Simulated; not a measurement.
# TlIn2Sb: a trial structure relaxed

Where does TlIn2Sb go from the start given, LiVS2 type (P-3m1, No. 164)?


Program: an electronic-structure code. Level of theory: DFT PBE, scalar-relativistic, plane waves, PAW. These are calculated values, not measurements.

**1. The system as given**

Symmetry: P-3m1, No. 164, trigonal system. The conventional cell has a = 3.870 Å, b = 3.870 Å, c = 7.027 Å, α = 90.00°, β = 90.00°, γ = 120.00°. Tl (site symmetry -3m) has 6 In at 2.91 Å in its first shell of neighbours. Around In (site symmetry 3m) lie 3 Sb at 2.78 Å and 3 Tl at 2.91 Å. Around Sb (site symmetry -3m) lie 6 In at 2.78 Å.

Coordinates:

```xyz
4
Lattice="3.8700 0.0000 0.0000 -1.9350 3.3515 0.0000 0.0000 0.0000 7.0273" Properties=species:S:1:pos:R:3 pbc="T T T"
Tl    0.0000    0.0000    3.5136
In    0.0000    2.2343    1.6514
In    1.9350    1.1172    5.3759
Sb    0.0000    0.0000    0.0000
```

This is candidate A: LiVS2 type (P-3m1, No. 164).

**2. Quick check of gap, pressure and forces (candidate A)**

Input file input.yaml:

```yaml
crystal:
  lattice:
    - [3.8699847831, 0.0, 0.0]
    - [-1.9349923916, 3.3515051345, 0.0]
    - [0.0, 0.0, 7.0272876456]
  atoms:
    - { symbol: Tl, position: [0.0, 0.0, 0.5] }
    - { symbol: In, position: [0.3333333333, 0.6666666667, 0.235] }
    - { symbol: In, position: [0.6666666667, 0.3333333333, 0.765] }
    - { symbol: Sb, position: [0.0, 0.0, 0.0] }
basis:
  ecutwfc: 420
kpoints:
  mp_grid: { grid: [6, 6, 4] }
hamiltonian:
  xc: pbe
scf:
  occupations: { method: gaussian, width: 0.1 }
  lower_state_search: "off"
output:
  forces: true
  stress: true
  eigenvalues: true
```

Run with:

```
$ dft run input.yaml --threads 1 --pin off --max-ram 2560MiB --backend cpu --events-out ev --progress --plain --runs-dir out
```

What it wrote (excerpt; [...] marks lines left out):

```text
[...]
SCF converged after 7 iterations
Free energy (F): -29122.281327 eV
[...]
E sigma→0 (E₀):  -29122.276810 eV
Entropy (-TS):   -0.009033 eV (-2.258 meV/atom)
Fermi energy:    13.304137 eV
[...]
--- Forces (eV/Å), atoms counted from 1 ---
  atom   1  Tl     0.00000000     0.00000000     0.00000000
  atom   2  In     0.00000000     0.00000000     0.64803228
  atom   3  In    -0.00000000    -0.00000000    -0.64803228
  atom   4  Sb     0.00000000     0.00000000     0.00000000
[...]
--- Stress (GPa, compression-positive) ---
       21.924158       0.000000       0.000000
        0.000000      21.924158       0.000000
        0.000000       0.000000      26.348467
  P = ⅓ Tr σ = 23.3989 GPa (233.989 kbar)
--- Band table (eV; the first three rows and the last of 24) ---
[...]
```

It took 4.5 s on 1 thread of Arm Neoverse V1, shared host; peak memory 0.39 GiB.

Read-out: pressure 23.4 GPa, largest force 0.65 eV/Å, gap on this mesh none (metal). Stress or forces are large, so a loose relaxation on a coarse mesh comes first.

**3. Rough relaxation on the coarse mesh (candidate A)**

input.yaml: that of step 2 with these lines changed.

```diff
@@ -23 +23,6 @@
   eigenvalues: true
+relax:
+  adjacent_minimum: "off"
+  f_tol: 0.04
+  max_steps: 70
+  cell: { stress_tol: 0.4 }
```

Run with:

```
$ dft run input.yaml --threads 1 --pin off --max-ram 2560MiB --backend cpu --events-out ev --progress --plain --runs-dir out
```

What it wrote:

```text
Warning: RAYON_NUM_THREADS=1 ignored (pool sized by the plan → 1); use --threads N
Engine: dft, aarch64-unknown-linux-gnu
Pseudopotentials: kind: paw
Pseudopotential: Tl, paw, valence charge 13, recommended cutoff 420 eV (normal), Tl.paw
Pseudopotential: In, paw, valence charge 13, recommended cutoff 420 eV (normal), In.paw
Pseudopotential: Sb, paw, valence charge 15, recommended cutoff 420 eV (normal), Sb.paw
Functional definition: PBE
  parameter kappa = 0.804
  parameter beta = 0.06672455060314922
  exchange = pbe_x(kappa = kappa, mu = beta*pi^2/3)
  correlation = pbe_c(beta = beta)
Crystal: 4 atoms, lattice volume = 91.146 Å³
Basis set: ecut = 420 eV, 1787 PW (Γ), exchange–correlation on 54×54×96 points (8 copies of the dense FFT grid, shifted against one another)
Bands: 33, of which v1, the nominal top of the filled ones, is band 27 counted from 1 (26 counted from 0)
Symmetry: 12 space group operations
Space group: P-3m1 (ITA 164), of the structure as read, at distance tolerance 4.5e-5 Å
k-points: 24 of 144
Non-local potential: Tl, projectors of the file, l = 0: 2, l = 1: 2, l = 2: 2, l = 3: 1
Non-local potential: In, projectors of the file, l = 0: 2, l = 1: 2, l = 2: 2, l = 3: 2
Non-local potential: Sb, projectors of the file, l = 0: 2, l = 1: 2, l = 2: 2, l = 3: 2
PAW form: soft (Blöchl's): semilocal exchange-correlation on the pseudo side does not see the compensation charge
PAW one-centre angular grid: Tl, 590 points (default); XC on 64 Gauss nodes
PAW one-centre angular grid: In, 590 points (default); XC on 64 Gauss nodes
PAW one-centre angular grid: Sb, 590 points (default); XC on 64 Gauss nodes
Initial density: superposition of atomic densities (neutral atoms: chi_scale 0, normalization atom), corrected by the library's trained network
Initial wavefunctions: pseudopotential atomic-orbital guess
Functional: x = pbe(κ = 0.804, μ = 0.2195149727645171), c = pbe(β = 0.06672455060314922)
SCF iter   1: F=—  HF=-29122.285203 eV  |F-HF|=—  |Δ(HF+E_count)|=         —  Δρ=2.21e-3  dr2=6.69e-3  ethr=1.77e-3  ⟨swp⟩=7.5  Hψ=3825  notcnv=0
preconditioner: auto → Kerker (q_TF=auto, 2.500 Å⁻¹)  [metal: Δε(μ)=0.115 eV  Ē_g=14.599 eV  σ=0.100 eV  W_gap=0.46  n_scr=22 (ndim 8)  ℏωp=25.8 eV  f_vac=0.000  D(μ)=1.80/eV (n_scr^D=10)]
SCF iter   2: F=—  HF=-29122.281680 eV  |F-HF|=—  |Δ(HF+E_count)|=   3.52e-3  Δρ=1.08e-3  dr2=2.61e-3  ethr=1.24e-5  ⟨swp⟩=2.1  Hψ=1493  notcnv=0
SCF iter   3: F=—  HF=-29122.281420 eV  |F-HF|=—  |Δ(HF+E_count)|=   2.60e-4  Δρ=4.33e-4  dr2=4.99e-4  ethr=4.84e-6  ⟨swp⟩=2.8  Hψ=1348  notcnv=0
SCF iter   4: F=—  HF=-29122.281351 eV  |F-HF|=—  |Δ(HF+E_count)|=   6.94e-5  Δρ=1.58e-4  dr2=6.79e-5  ethr=9.23e-7  ⟨swp⟩=2.1  Hψ=947  notcnv=0
SCF iter   5: F=—  HF=-29122.281327 eV  |F-HF|=—  |Δ(HF+E_count)|=   2.35e-5  Δρ=5.03e-5  dr2=5.88e-6  ethr=1.26e-7  ⟨swp⟩=2.1  Hψ=941  notcnv=0
SCF iter   6: F=—  HF=-29122.281327 eV  |F-HF|=—  |Δ(HF+E_count)|=   4.30e-7  Δρ=1.80e-5  dr2=4.41e-7  ethr=1.09e-8  ⟨swp⟩=2.0  Hψ=889  notcnv=0
SCF iter   7: F=-29122.281327 eV  HF=-29122.281327 eV  |F-HF|=2.62e-9  |Δ(HF+E_count)|=   4.25e-8  Δρ=4.30e-6  dr2=1.98e-8  ethr=1.85e-10  ⟨swp⟩=9.1  Hψ=3525  notcnv=0
SCF 1 converged in 7 iterations: F = -29122.281327 eV  dr2 = 1.98e-8
relax step   1: F+E_penalty+E_count = -29122.28132666 eV  Δ(F+E_penalty+E_count) = +0.000e0 eV  max|allowed force component| = 6.480e-1 eV/Å  Δτ_max = 0.0000 Å  P = +23.399 GPa  Ω = 91.146 Å³  (7 SCF iters, dr2 threshold 1.00e-7 eV, accepted)
Crystal: 4 atoms, lattice volume = 103.460 Å³
Basis set: ecut = 420 eV, 2017 PW (Γ), exchange–correlation on 54×54×96 points (8 copies of the dense FFT grid, shifted against one another)
Initial density: handed on by an earlier stage of this run
Initial wavefunctions: those handed on with the density
iter 1 solved again at ethr=1.02e-4 eV; its pass at ethr=3.10e-3 eV (dr2=5.51e-2 eV) is discarded
SCF iter   1: F=—  HF=-29123.533279 eV  |F-HF|=—  |Δ(HF+E_count)|=         —  Δρ=4.07e-3  dr2=5.84e-2  ethr=1.02e-4  ⟨swp⟩=1.0  Hψ=4782  notcnv=0
preconditioner: auto → Kerker (q_TF=auto, 2.448 Å⁻¹)  [metal: Δε(μ)=0.023 eV  Ē_g=14.054 eV  σ=0.100 eV  W_gap=0.13  n_scr=22 (ndim 8)  ℏωp=24.2 eV  f_vac=0.000  D(μ)=2.55/eV (n_scr^D=22)]
SCF iter   2: F=—  HF=-29123.528611 eV  |F-HF|=—  |Δ(HF+E_count)|=   4.67e-3  Δρ=2.68e-3  dr2=3.11e-2  ethr=1.02e-4  ⟨swp⟩=1.0  Hψ=792  notcnv=0
SCF iter   3: F=—  HF=-29123.524214 eV  |F-HF|=—  |Δ(HF+E_count)|=   4.40e-3  Δρ=6.07e-4  dr2=1.99e-3  ethr=5.76e-5  ⟨swp⟩=1.9  Hψ=841  notcnv=0
SCF iter   4: F=—  HF=-29123.524013 eV  |F-HF|=—  |Δ(HF+E_count)|=   2.01e-4  Δρ=3.50e-4  dr2=2.66e-4  ethr=3.68e-6  ⟨swp⟩=1.9  Hψ=848  notcnv=0
SCF iter   5: F=—  HF=-29123.524006 eV  |F-HF|=—  |Δ(HF+E_count)|=   7.20e-6  Δρ=6.05e-5  dr2=7.09e-6  ethr=4.93e-7  ⟨swp⟩=2.0  Hψ=965  notcnv=0
SCF iter   6: F=—  HF=-29123.524009 eV  |F-HF|=—  |Δ(HF+E_count)|=   2.50e-6  Δρ=2.04e-5  dr2=5.86e-7  ethr=1.31e-8  ⟨swp⟩=2.9  Hψ=1347  notcnv=0
SCF iter   7: F=-29123.524009 eV  HF=-29123.524009 eV  |F-HF|=1.22e-8  |Δ(HF+E_count)|=   2.97e-7  Δρ=6.49e-6  dr2=5.59e-8  ethr=7.41e-10  ⟨swp⟩=6.4  Hψ=3520  notcnv=0
SCF 2 converged in 7 iterations: F = -29123.524009 eV  dr2 = 5.59e-8
relax step   2: F+E_penalty+E_count = -29123.52400883 eV  Δ(F+E_penalty+E_count) = -1.243e0 eV  max|allowed force component| = 1.808e-1 eV/Å  Δτ_max = 0.0375 Å  P = +9.892 GPa  Ω = 103.460 Å³  energy of the carried Pulay correction = -4.561e-3 eV  (7 SCF iters, dr2 threshold 4.00e-7 eV, accepted)
Crystal: 4 atoms, lattice volume = 115.358 Å³
Basis set: ecut = 420 eV, 2263 PW (Γ), exchange–correlation on 54×54×96 points (8 copies of the dense FFT grid, shifted against one another)
iter 1 solved again at ethr=1.88e-4 eV; its pass at ethr=3.10e-3 eV (dr2=1.02e-1 eV) is discarded
SCF iter   1: F=—  HF=-29124.038415 eV  |F-HF|=—  |Δ(HF+E_count)|=         —  Δρ=4.82e-3  dr2=1.05e-1  ethr=1.88e-4  ⟨swp⟩=1.0  Hψ=4736  notcnv=0
preconditioner: auto → Kerker (q_TF=auto, 2.404 Å⁻¹)  [metal: Δε(μ)=0.030 eV  Ē_g=13.642 eV  σ=0.100 eV  W_gap=0.17  n_scr=34 (ndim 8)  ℏωp=22.9 eV  f_vac=0.001  D(μ)=2.56/eV (n_scr^D=22)]
SCF iter   2: F=—  HF=-29124.028416 eV  |F-HF|=—  |Δ(HF+E_count)|=   1.00e-2  Δρ=2.88e-3  dr2=4.16e-2  ethr=1.88e-4  ⟨swp⟩=1.0  Hψ=792  notcnv=0
SCF iter   3: F=—  HF=-29124.022780 eV  |F-HF|=—  |Δ(HF+E_count)|=   5.64e-3  Δρ=6.32e-4  dr2=1.98e-3  ethr=7.69e-5  ⟨swp⟩=1.6  Hψ=819  notcnv=0
SCF iter   4: F=—  HF=-29124.022582 eV  |F-HF|=—  |Δ(HF+E_count)|=   1.97e-4  Δρ=3.15e-4  dr2=3.85e-4  ethr=3.67e-6  ⟨swp⟩=1.8  Hψ=829  notcnv=0
SCF iter   5: F=—  HF=-29124.022551 eV  |F-HF|=—  |Δ(HF+E_count)|=   3.16e-5  Δρ=8.89e-5  dr2=2.59e-5  ethr=7.13e-7  ⟨swp⟩=2.1  Hψ=998  notcnv=0
SCF iter   6: F=—  HF=-29124.022553 eV  |F-HF|=—  |Δ(HF+E_count)|=   2.29e-6  Δρ=4.09e-5  dr2=2.40e-6  ethr=4.80e-8  ⟨swp⟩=2.1  Hψ=1436  notcnv=0
SCF iter   7: F=-29124.022554 eV  HF=-29124.022554 eV  |F-HF|=6.20e-8  |Δ(HF+E_count)|=   1.05e-6  Δρ=9.99e-6  dr2=1.82e-7  ethr=7.41e-10  ⟨swp⟩=7.4  Hψ=3768  notcnv=0
SCF 3 converged in 7 iterations: F = -29124.022554 eV  dr2 = 1.82e-7
relax step   3: F+E_penalty+E_count = -29124.02255414 eV  Δ(F+E_penalty+E_count) = -4.985e-1 eV  max|allowed force component| = 1.442e-1 eV/Å  Δτ_max = 0.0492 Å  P = +3.916 GPa  Ω = 115.358 Å³  energy of the carried Pulay correction = -8.454e-3 eV  (7 SCF iters, dr2 threshold 4.00e-7 eV, accepted)
[... 11 lines left out ...]
relax step   4: F+E_penalty+E_count = -29124.19064739 eV  Δ(F+E_penalty+E_count) = -1.681e-1 eV  max|allowed force component| = 1.678e-1 eV/Å  Δτ_max = 0.0552 Å  P = +0.644 GPa  Ω = 125.470 Å³  energy of the carried Pulay correction = -1.143e-2 eV  (6 SCF iters, dr2 threshold 4.00e-7 eV, accepted)
[... 11 lines left out ...]
relax step   5: F+E_penalty+E_count = -29124.21883391 eV  Δ(F+E_penalty+E_count) = -2.819e-2 eV  max|allowed force component| = 6.404e-2 eV/Å  Δτ_max = 0.0569 Å  P = -0.215 GPa  Ω = 129.970 Å³  energy of the carried Pulay correction = -1.267e-2 eV  (6 SCF iters, dr2 threshold 4.00e-7 eV, accepted)
[... 10 lines left out ...]
relax step   6: F+E_penalty+E_count = -29124.22020537 eV  Δ(F+E_penalty+E_count) = -1.371e-3 eV  max|allowed force component| = 7.600e-3 eV/Å  Δτ_max = 0.0164 Å  P = -0.127 GPa  Ω = 130.021 Å³  energy of the carried Pulay correction = -1.269e-2 eV  (5 SCF iters, dr2 threshold 2.56e-7 eV, accepted)
[... 11 lines left out ...]
relax step   7: F+E_penalty+E_count = -29124.28283533 eV  Δ(F+E_penalty+E_count) = -6.263e-2 eV  max|allowed force component| = 1.197e-2 eV/Å  Δτ_max = 0.0000 Å  P = +0.886 GPa  Ω = 130.021 Å³  stress off target by 1.22e0 GPa  SCF on the basis re-selected at this cell (its energy is not comparable with the rows above)  (6 SCF iters)
[... 12 lines left out ...]
relax step   8: F+E_penalty+E_count = -29124.30591735 eV  Δ(F+E_penalty+E_count) = -2.308e-2 eV  max|allowed force component| = 8.075e-4 eV/Å  Δτ_max = 0.0107 Å  P = +0.147 GPa  Ω = 133.770 Å³  energy of the carried Pulay correction = -8.029e-4 eV  (6 SCF iters, dr2 threshold 4.00e-7 eV, accepted)
iter 1 solved again at ethr=3.94e-7 eV; its pass at ethr=3.10e-3 eV (dr2=2.13e-4 eV) is discarded
SCF iter   1: F=—  HF=-29124.306703 eV  |F-HF|=—  |Δ(HF+E_count)|=         —  Δρ=5.38e-5  dr2=6.77e-7  ethr=3.94e-7  ⟨swp⟩=3.0  Hψ=5530  notcnv=0
preconditioner: auto → LDOS  [metal: Δε(μ)=0.076 eV  Ē_g=13.181 eV  σ=0.100 eV  W_gap=0.39  n_scr=34 (ndim 8)  ℏωp=21.3 eV  f_vac=0.033  D(μ)=1.96/eV (n_scr^D=8)  β→1.0]
SCF iter   2: F=—  HF=-29124.306699 eV  |F-HF|=—  |Δ(HF+E_count)|=   3.93e-6  Δρ=1.77e-5  dr2=2.77e-7  ethr=1.25e-9  ⟨swp⟩=2.3  Hψ=1450  notcnv=0
SCF iter   3: F=—  HF=-29124.306699 eV  |F-HF|=—  |Δ(HF+E_count)|=   1.29e-7  Δρ=4.39e-6  dr2=2.02e-8  ethr=5.12e-10  ⟨swp⟩=2.0  Hψ=1311  notcnv=0
SCF iter   4: F=-29124.306699 eV  HF=-29124.306699 eV  |F-HF|=6.55e-11  |Δ(HF+E_count)|=  4.73e-10  Δρ=7.48e-7  dr2=1.14e-9  ethr=4.74e-12  ⟨swp⟩=4.2  Hψ=3690  notcnv=0
SCF 9 converged in 4 iterations: F = -29124.306699 eV  dr2 = 1.14e-9
relax step   9: F+E_penalty+E_count = -29124.30669917 eV  Δ(F+E_penalty+E_count) = -7.818e-4 eV  max|allowed force component| = 8.052e-4 eV/Å  Δτ_max = 0.0000 Å  P = +0.143 GPa  Ω = 133.770 Å³  stress off target by 2.68e-1 GPa  SCF on the basis re-selected at this cell (its energy is not comparable with the rows above)  (4 SCF iters)
basis re-selected at this cell: Δ(F+E_penalty+E_count) = -7.818e-4 eV, ΔP = -0.003 GPa vs the last step (what re-selecting the basis moved, of the pressure what is left beyond the Pulay correction that the steps carried, after the strain that the cell walked since its last selection, with what the two solves' SCF thresholds leave and, on support functions, any second-order correction that the steps lacked; it is no measure of the basis error at this ecutwfc). This SCF's stress stands 2.68e-1 GPa from its target on what of the cell is left free (relax.cell.stress_tol is 4.00e-1 GPa) and its largest allowed force component is 8.05e-4 eV/Å (relax.f_tol is 4.00e-2 eV/Å): within both
SCF converged after 4 iterations
Free energy (F): -29124.306699 eV
Harris-Foulkes:  -29124.306699 eV  (|F-HF|=6.55e-11)
Internal energy: -29124.296883 eV  (E = F + TS)
E sigma→0 (E₀):  -29124.301791 eV
Entropy (-TS):   -0.009816 eV (-2.454 meV/atom)
Fermi energy:    7.954692 eV
--- Per-component energies (eV) ---
  E_band       = -328.873966
  E_kinetic    = 1020.583024
  E_local      = -5396.032185  (includes V_loc(G=0)·N_el)
  E_nonlocal   = 1411.814100
  E_hartree    = 2217.703451
  E_xc         = -800.074376
  E_vxc        = -436.644245  (∫ρ·V_xc dr)
  E_paw        = -23042.994520  (= ΣΔE_a)
  E_vpaw       = -1364.004107  (= ΣTr[D̂ρ^β])
  E_aug_tail   = 0.000083  (compensation charges beyond the density's cutoff)
  E_ewald      = -4535.296460
  E_smearing   = -0.009816  (= −TS)
  E_closure    = 0.000000  (closes the sum)
  Σ components = -29124.306699   (vs F -29124.306699, Δ=0.00e0)
--- Forces (eV/Å), atoms counted from 1 ---
  atom   1  Tl    -0.00000000     0.00000000     0.00000000
  atom   2  In     0.00000000     0.00000000    -0.00080516
  atom   3  In    -0.00000000    -0.00000000     0.00080516
  atom   4  Sb     0.00000000    -0.00000000     0.00000000
  max |Σ_I F_I| component: 6.94e-18 eV/Å
--- Stress (GPa, compression-positive) ---
        0.268131      -0.000000       0.000000
       -0.000000       0.268131      -0.000000
        0.000000      -0.000000      -0.106591
  P = ⅓ Tr σ = 0.1432 GPa (1.432 kbar)
--- Band table (eV; the first three rows and the last of 24) ---
  k-point 0: bands = ["-20.8942", "-20.8909", "-20.8909", "-20.8607", "-20.8607", "-6.7099", "-6.7099", "-6.7026", "-6.7026", "-6.6850", "-6.6850", "-6.6762", "-6.6705", "-6.6601", "-6.6601", "-3.6905", "-3.6484", "-3.6484", "-3.6257", "-3.6257", "-2.5264", "0.8975", "1.9922", "6.4334", "7.1229", "7.1229", "9.1277", "9.9585", "9.9585", "10.2073", "10.8519", "10.9954", "10.9954"]
  k-point 1: bands = ["-20.8942", "-20.8909", "-20.8909", "-20.8607", "-20.8607", "-6.7119", "-6.7119", "-6.6983", "-6.6983", "-6.6831", "-6.6831", "-6.6790", "-6.6677", "-6.6644", "-6.6644", "-3.6756", "-3.6483", "-3.6483", "-3.6257", "-3.6257", "-2.4911", "0.2835", "3.0266", "5.9910", "7.1679", "7.1679", "8.8211", "9.4041", "9.7517", "9.7517", "11.2099", "11.2099", "11.6098"]
  k-point 2: bands = ["-20.8941", "-20.8909", "-20.8909", "-20.8607", "-20.8607", "-6.7136", "-6.7136", "-6.6926", "-6.6926", "-6.6812", "-6.6812", "-6.6807", "-6.6704", "-6.6704", "-6.6658", "-3.6607", "-3.6482", "-3.6482", "-3.6257", "-3.6257", "-2.4505", "-0.0779", "4.5718", "4.7109", "7.2165", "7.2165", "8.4938", "9.1744", "9.5736", "9.5736", "11.5202", "11.5202", "12.0267"]
  k-point 23: bands = ["-20.8928", "-20.8913", "-20.8913", "-20.8594", "-20.8594", "-6.7608", "-6.7002", "-6.7002", "-6.6896", "-6.6864", "-6.6785", "-6.6785", "-6.6718", "-6.6505", "-6.6505", "-3.6818", "-3.6818", "-3.6364", "-3.6161", "-3.6161", "-1.0431", "1.7708", "2.5318", "2.5318", "5.2693", "5.2693", "6.7577", "8.5411", "10.1203", "10.1203", "10.2394", "10.2394", "13.3357"]
--- Relaxed structure (7 steps of the walk, 7 accepted, 2 SCFs on fresh bases) ---
  F+E_penalty+E_count = -29124.30669917 eV   max|allowed force component| = 8.052e-4 eV/Å   (the final SCF, on the basis selected at the relaxed cell)
  cell:  # Å, volume = 133.7697 Å³
    - [4.583073621220232, 3.418660976850847e-11, -4.830486976964109e-33]
    - [-2.2915368106397227, 3.9690581833739675, 4.072477598640572e-34]
    - [-8.771409542275469e-33, -4.2102765802922267e-33, 7.353826549000201]
  atoms:
    - { symbol: Tl, position: [2.530852737089713e-34, 7.901386294298397e-35, 0.5] }
    - { symbol: In, position: [0.33333333333333326, 0.6666666666666666, 0.2135243661129549] }
    - { symbol: In, position: [0.6666666666666666, 0.33333333333333326, 0.786475633887045] }
    - { symbol: Sb, position: [4.575328062169529e-34, -2.6337954318995364e-35, 0.0] }
```

Run time: 50 s. Hardware: 1 thread of Arm Neoverse V1, shared host; peak memory 0.45 GiB.

Relaxation path:

```csv
step,energy from step 1 (eV/cell),largest force component (eV/Å),pressure (GPa),volume (Å³)
1,0.0000,0.6480,23.40,91.15
2,-1.2427,0.1808,9.89,103.46
3,-1.7412,0.1442,3.92,115.36
4,-1.9093,0.1678,0.64,125.47
5,-1.9375,0.0640,-0.21,129.97
6,-1.9389,0.0076,-0.13,130.02
7,-2.0015,0.0120,0.89,130.02
8,-2.0246,0.0008,0.15,133.77
9,-2.0254,0.0008,0.14,133.77
```

Step 1 is the start. Steps 7, 9 each repeat the geometry before them on a plane-wave basis chosen anew, so the energy can jump there without any move.

|  | before | after | change |
| --- | --- | --- | --- |
| a (Å) | 3.870 | 4.583 | +18.4 % |
| b (Å) | 3.870 | 4.583 | +18.4 % |
| c (Å) | 7.027 | 7.354 | +4.6 % |
| volume (Å³/atom) | 22.79 | 33.44 | +46.8 % |
| shortest distance (Å) | 2.778 | 3.077 | +10.7 % |
| space group (0.01 Å) | P-3m1 | P-3m1 | same |

Forces and stress were held to the start's 12 operations: a distortion of lower symmetry was not tested.

[end of part 1 of 2]
